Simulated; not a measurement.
# LiMg: the cost of one run

Program: an electronic-structure code. Level of theory: DFT PBE, scalar-relativistic, plane waves, PAW. These are calculated values, not measurements.

1 further run of the same task is left out (set aside as unsound or not needed).

## Step 1: The system as given

Symmetry: Pm-3m, No. 221, cubic system. Conventional cell: a = 3.431 Å, b = 3.431 Å, c = 3.431 Å, α = 90.00°, β = 90.00°, γ = 90.00°. Li (site symmetry m-3m) has 8 Mg at 2.97 Å as nearest neighbours. Mg (site symmetry m-3m) has 8 Li at 2.97 Å as nearest neighbours.

Coordinates:

```
CELL_PARAMETERS angstrom
3.43128 0.00000 0.00000
0.00000 3.43128 0.00000
0.00000 0.00000 3.43128
ATOMIC_POSITIONS crystal
Li 0.00000 0.00000 0.00000
Mg 0.50000 0.50000 0.50000
```

It goes back to an entry of the Materials Project, which need not be the stable form.

It is the result of an earlier relaxation at this level (volume 20.20 Å³/atom; gap on the mesh: none (metal)).

## Step 2: The bulk in the plane's own cell

The same crystal, re-cut so that c stands normal to the (111) plane; its mesh matches that of the cells to come, so errors of the mesh cancel.

Contents of input.yaml:

```yaml
crystal:
  lattice:
    - [4.852564857, 0.0, 0.0]
    - [-2.4262824285, 4.2024444396, 0.0]
    - [0.0, 0.0, 5.9431539216]
  atoms:
    - { symbol: Li, position: [0.0, 0.0, 0.0] }
    - { symbol: Li, position: [0.6666666667, 0.3333333333, 0.3333333333] }
    - { symbol: Li, position: [0.3333333333, 0.6666666667, 0.6666666667] }
    - { symbol: Mg, position: [0.3333333333, 0.6666666667, 0.1666666667] }
    - { symbol: Mg, position: [1.0, 1.0, 0.5] }
    - { symbol: Mg, position: [0.6666666667, 0.3333333333, 0.8333333333] }
basis:
  ecutwfc: 420
kpoints:
  mp_grid: { grid: [12, 12, 6] }
hamiltonian:
  xc: pbe
scf:
  occupations: { method: gaussian, width: 0.1 }
output:
  forces: true
  stress: true
  eigenvalues: true
```

The run is started by

```console
$ dft run input.yaml --threads 2 --pin off --max-ram 5120MiB --backend cpu --events-out ev --progress --plain --runs-dir out
```

Q: Estimate wall time and peak memory on 2 threads of Arm Neoverse V1, shared host.

About 7 s, with a peak of 0.5 GiB.
